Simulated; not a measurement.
**wB97X/def2-SVPD (core potential) run of InNH3Cl (SMILES [NH2][InH][Cl])**

Aim: the vertical singlet–triplet gap of InNH3Cl at wB97X/def2-SVPD (core potential), from 2 runs. 

The calculation is run with an electronic-structure code.

22 further runs of the same task are left out: 22 set aside as unsound or not needed.

## 1. Starting point

InNH3Cl has 6 atoms, charge 0, and is taken as a singlet. As SMILES, `[NH2][InH][Cl]`. The coordinates come from a PBE0-D4/def2-TZVP relaxation.

Bond lengths: N1–In2 1.995 Å, In2–Cl3 2.339 Å, N1–H4 1.007 Å, N1–H5 1.008 Å, In2–H6 1.693 Å. Angles: N1–In2–Cl3 109.2°, N1–In2–H6 131.5°, Cl3–In2–H6 119.1°, In2–N1–H4 121.6°, In2–N1–H5 118.5°, H4–N1–H5 111.0°.

## 2. A single-point energy at wB97X/def2-SVPD (core potential)

molecule.yaml

```yaml
crystal:
  periodic: [false, false, false]
  atoms:
    - {symbol: N, position_ang: [-1.020800, 0.188100, -0.504100]}
    - {symbol: In, position_ang: [0.792100, 0.148600, 0.327900]}
    - {symbol: Cl, position_ang: [0.990800, -1.771000, 1.649200]}
    - {symbol: H, position_ang: [-1.219400, 0.761400, -1.308200]}
    - {symbol: H, position_ang: [-1.558200, -0.664500, -0.526800]}
    - {symbol: H, position_ang: [2.057500, 1.273400, 0.315800]}
basis:
  gaussian:
    orbitals: def2-SVPD
hamiltonian:
  xc: {name: wB97X}
accuracy: high
output: {orbitals: {seedname: orbitals}}
```

The run is started by

```
dft run molecule.yaml --threads 1 --pin off --max-ram 3480MiB --events-out events.jsonl --progress --plain --runs-dir runs
```

Output:

```text
Warning: RAYON_NUM_THREADS=1 ignored (pool sized by the plan → 1); use --threads N
Functional definition: wB97X
  name "wB97X"
  parameter omega = 0.3/bohr
  parameter cx = 0.157706
  parameter cx1 = 0.726479
  parameter cx2 = 1.04760
  parameter cx3 = -5.70635
  parameter cx4 = 13.2794
  parameter css1 = -4.33879
  parameter css2 = 18.2308
  parameter css3 = -31.7430
  parameter css4 = 17.2901
  parameter cos1 = 2.37031
  parameter cos2 = -11.3995
  parameter cos3 = 6.58405
  parameter cos4 = -3.78132
  exchange = spin_sum(e_x_unif_sr(omega)*poly(b97_u_x, 1 - cx, cx1, cx2, cx3, cx4)) + cx*exact_x_sr(omega)
      + exact_x_lr(omega)
  correlation = spin_sum(e_c_pw_same_spin*poly(b97_u_same, 1, css1, css2, css3, css4))
      + integral(e_c_pw_opposite_spin*poly(b97_u_opposite, 1, cos1, cos2, cos3, cos4))
2197 factors; integrals over basis functions are off by at most 3.8e-9 eV
544 factors; integrals over basis functions are off by at most 1.4e-9 eV
mean field evaluation 1: about -19227.3398 eV, gradient 4.8e1 eV
mean field evaluation 2: about -19225.7133 eV, gradient 5.6e1 eV
mean field evaluation 4: about -19232.5306 eV, gradient 1.7e0 eV
mean field evaluation 8: about -19232.5680 eV, gradient 8.9e-2 eV
mean field evaluation 16: about -19232.5680 eV, gradient 2.7e-5 eV
mean field -19232.56799991 eV, -706.7838376940 hartree, gradient 5.5e-8 eV, S^2 0.000000; 0 other end points of the search recorded, 0 dependent functions left out
reference -19232.56799606 eV, -706.7838375523 hartree; 24, 24 occupied and 79, 79 virtual orbitals, 2197 factors
Total energy: -19232.56799606 eV, -706.7838375523 hartree
```

It took 40 s on 1 thread of Intel Xeon Platinum 8259CL at 2.50GHz (Skylake/Cascade Lake), shared host; peak memory 0.65 GiB.

## 3. The triplet

run.yaml

```yaml
crystal:
  periodic: [false, false, false]
  atoms:
    - {symbol: "N", position_ang: [-1.020800, 0.188100, -0.504100]}
    - {symbol: In, position_ang: [0.792100, 0.148600, 0.327900]}
    - {symbol: Cl, position_ang: [0.990800, -1.771000, 1.649200]}
    - {symbol: H, position_ang: [-1.219400, 0.761400, -1.308200]}
    - {symbol: H, position_ang: [-1.558200, -0.664500, -0.526800]}
    - {symbol: H, position_ang: [2.057500, 1.273400, 0.315800]}
basis:
  gaussian:
    orbitals: def2-SVPD
magnetization:
  spin_polarized: true
  initial_magnetization: 2
hamiltonian:
  xc: {name: wB97X}
accuracy: high
output: {orbitals: {seedname: orbitals}}
```

The run is started by

```
dft run run.yaml --threads 1 --pin off --max-ram 3480MiB --events-out events.jsonl --progress --plain --runs-dir runs
```

Output, shortened:

```text
Warning: RAYON_NUM_THREADS=1 ignored (pool sized by the plan → 1); use --threads N
[... 2 set-up lines as earlier in the session ...]
[...]
      + exact_x_lr(omega)
[...]
      + integral(e_c_pw_opposite_spin*poly(b97_u_opposite, 1, cos1, cos2, cos3, cos4))
2197 factors; integrals over basis functions are off by at most 3.8e-9 eV
544 factors; integrals over basis functions are off by at most 1.4e-9 eV
[...]
mean field -19227.52261846 eV, -706.5984233454 hartree, gradient 6.9e-8 eV, S^2 2.005720; 2 other end points of the search recorded, 0 dependent functions left out
reference -19227.52261703 eV, -706.5984232931 hartree; 25, 23 occupied and 78, 80 virtual orbitals, 2197 factors
Total energy: -19227.52261703 eV, -706.5984232931 hartree
```

Run time: 2.3 min. Hardware: 1 thread of Intel Xeon Platinum 8259CL at 2.50GHz (Skylake/Cascade Lake), shared host; peak memory 1.1 GiB.

## 4. What came out

Level: wB97X/def2-SVPD (core potential).

```
                                        quantity          value
                           singlet: total energy  -706.78384 Eh
                            singlet: HOMO energy      -10.06 eV
                            singlet: LUMO energy        0.47 eV
                          singlet: HOMO–LUMO gap       10.53 eV
                           triplet: total energy  -706.59842 Eh
     triplet: HOMO energy (highest over α and β)       -4.88 eV
      triplet: LUMO energy (lowest over α and β)       -4.27 eV
                                   triplet: ⟨S²⟩          2.006
vertical energy of the triplet above the singlet       5.045 eV
```

At this shape the triplet lies 5.05 eV (487 kJ/mol) above the singlet.
